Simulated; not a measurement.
**C2H3F3Te: geometry optimisation**

The task: find the minimum of C2H3F3Te nearest to the start.

Method: RKS PBE0-D4/def2-SVP; program: unnamed code.

## 1. The starting structure

SMILES `C[Te]C(F)(F)F`, 9 atoms, charge 0, spin multiplicity 1.

Atoms are counted from 1 here; the program's logs count them from 0.

Bond lengths: C1–Te2 2.173 Å, C1–H7 1.106 Å, C1–H8 1.105 Å, C1–H9 1.104 Å, Te2–C3 2.206 Å, C3–F4 1.349 Å, C3–F5 1.346 Å, C3–F6 1.349 Å. Angles: Te2–C1–H7 107.2°, Te2–C1–H8 108.9°, Te2–C1–H9 108.9°, H7–C1–H8 110.2°, H7–C1–H9 110.2°, H8–C1–H9 111.3°, C1–Te2–C3 90.3°, Te2–C3–F4 111.7°, Te2–C3–F5 109.6°, Te2–C3–F6 111.7°, F4–C3–F5 108.3°, F4–C3–F6 107.1°, F5–C3–F6 108.3°.

Geometry (Å):

```tsv
atom	x (Å)	y (Å)	z (Å)
C1	-0.3443	-1.2585	0.8961
Te2	1.5041	-0.4609	0.0773
C3	0.3880	1.1918	-0.8656
F4	-0.5348	0.7368	-1.7386
F5	1.2425	1.9914	-1.5313
F6	-0.2660	1.9377	0.0491
H7	-0.0825	-2.1677	1.4681
H8	-1.0237	-1.5137	0.0635
H9	-0.7948	-0.5033	1.5644
```

## 2. Relaxation

File input.yaml:

```yaml
crystal:
  periodic: [false, false, false]
  atoms:
    - { symbol: C, position_ang: [-0.344334, -1.258549, 0.896142] }
    - { symbol: Te, position_ang: [1.504102, -0.460892, 0.077255] }
    - { symbol: C, position_ang: [0.387986, 1.191761, -0.865598] }
    - { symbol: F, position_ang: [-0.534809, 0.736773, -1.738584] }
    - { symbol: F, position_ang: [1.242458, 1.991387, -1.531332] }
    - { symbol: F, position_ang: [-0.26599, 1.937713, 0.049057] }
    - { symbol: H, position_ang: [-0.082485, -2.167687, 1.468078] }
    - { symbol: H, position_ang: [-1.023729, -1.513651, 0.063512] }
    - { symbol: H, position_ang: [-0.794799, -0.503256, 1.56437] }
basis:
  gaussian: { orbitals: def2-SVP }
hamiltonian:
  xc: pbe0
  dispersion: d4
output:
  forces: true
relax:
  f_tol: 0.003
  max_steps: 120
```

Launch:

```console
> dft run input.yaml --threads 1 --pin off --max-ram 2560MiB --backend cpu --events-out ev --progress --plain --runs-dir out
```

Output (excerpt; [...] marks lines left out):

```text
Warning: RAYON_NUM_THREADS=1 ignored (pool sized by the plan → 1); use --threads N
[...]
Functional definition: PBE0
[...]
1294 factors; integrals over basis functions are off by at most 2.8e-4 eV
[...]
mean field -17548.52219638 eV, -644.8962959015 hartree, gradient 1.9e-5 eV, S^2 0.000000; 0 other end points of the search recorded, 0 dependent functions left out
[...]
reference -17548.52221645 eV, -644.8962966388 hartree; 33, 33 occupied and 78, 78 virtual orbitals, 1294 factors
relax step   1: F+E_penalty+E_count = -17548.69950467 eV  Δ(F+E_penalty+E_count) = +0.000e0 eV  max|allowed force component| = 6.491e-1 eV/Å  Δτ_max = 0.0000 Å  (28 SCF iters, accepted)
[...]
relax step   6: F+E_penalty+E_count = -17548.73580162 eV  Δ(F+E_penalty+E_count) = -3.940e-6 eV  max|allowed force component| = 4.524e-3 eV/Å  Δτ_max = 0.0008 Å  (20 SCF iters, accepted)
[...]
relax step   7: F+E_penalty+E_count = -17548.73580255 eV  Δ(F+E_penalty+E_count) = -9.272e-7 eV  max|allowed force component| = 8.551e-4 eV/Å  Δτ_max = 0.0004 Å  (19 SCF iters, accepted)
1294 factors; integrals over basis functions are off by at most 2.7e-4 eV
[...]
mean field -17548.55754057 eV, -644.8975947766 hartree, gradient 2.1e-5 eV, S^2 0.000000; 1 other end points of the search recorded, 0 dependent functions left out
[...]
reference -17548.55756051 eV, -644.8975955091 hartree; 33, 33 occupied and 78, 78 virtual orbitals, 1294 factors
Total energy: -17548.73582248 eV, -644.9041465158 hartree
Atom 0 at    -0.340027    -1.248698     0.888677 Å, force    -0.000842     0.000208    -0.000161 eV/Å
Atom 1 at     1.482182    -0.450976     0.074078 Å, force     0.000686    -0.000013     0.000030 eV/Å
Atom 2 at     0.385777     1.183199    -0.859329 Å, force    -0.000768    -0.000335     0.000316 eV/Å
Atom 3 at    -0.525131     0.739604    -1.724146 Å, force     0.000737    -0.000072     0.000016 eV/Å
Atom 4 at     1.232619     1.970714    -1.516326 Å, force    -0.000736     0.000525    -0.000299 eV/Å
Atom 5 at    -0.259346     1.925060     0.039514 Å, force     0.000855     0.000006    -0.000101 eV/Å
Atom 6 at    -0.075527    -2.150761     1.455865 Å, force    -0.000321     0.000130    -0.000022 eV/Å
Atom 7 at    -1.019400    -1.508463     0.068058 Å, force     0.000195    -0.000270     0.000029 eV/Å
Atom 8 at    -0.792746    -0.506080     1.556508 Å, force     0.000193    -0.000178     0.000192 eV/Å
Dipole moment:    -0.044591    -0.346273     0.239932 e Å
```

Run time: 54 s. Hardware: 1 thread of Arm Neoverse V2, shared host; peak memory 0.28 GiB.

Energy and force along the way:

```tsv
step	energy from step 1 (eV)	largest force component (eV/Å)
1	0.0000	0.6491
2	-0.0303	0.3252
3	-0.0356	0.1464
4	-0.0359	0.0421
5	-0.0363	0.0092
6	-0.0363	0.0045
7	-0.0363	0.0009
```

Bond lengths before and after, largest changes first:

```tsv
bond	before (Å)	after (Å)	change (Å)
Te2–C3	2.206	2.178	-0.028
C1–Te2	2.173	2.150	-0.024
C3–F6	1.349	1.332	-0.017
C3–F4	1.349	1.332	-0.017
C3–F5	1.346	1.330	-0.016
C1–H8	1.105	1.097	-0.008
C1–H9	1.104	1.097	-0.008
C1–H7	1.106	1.098	-0.008
```

## 3. Summary of results

| quantity | value |
| --- | --- |
| energy gained | 0.0363 eV |
| root mean square move | 0.018 Å |
| dipole moment | 2.03 D |

In words: Bond lengths: C1–Te2 2.150 Å, C1–H7 1.098 Å, C1–H8 1.097 Å, C1–H9 1.097 Å, Te2–C3 2.178 Å, C3–F4 1.332 Å, C3–F5 1.330 Å, C3–F6 1.332 Å. Angles: Te2–C1–H7 107.2°, Te2–C1–H8 109.2°, Te2–C1–H9 109.2°, H7–C1–H8 110.0°, H7–C1–H9 110.0°, H8–C1–H9 111.1°, C1–Te2–C3 90.8°, Te2–C3–F4 111.9°, Te2–C3–F5 109.6°, Te2–C3–F6 111.9°, F4–C3–F5 108.2°, F4–C3–F6 107.0°, F5–C3–F6 108.2°. No frequencies were computed here.
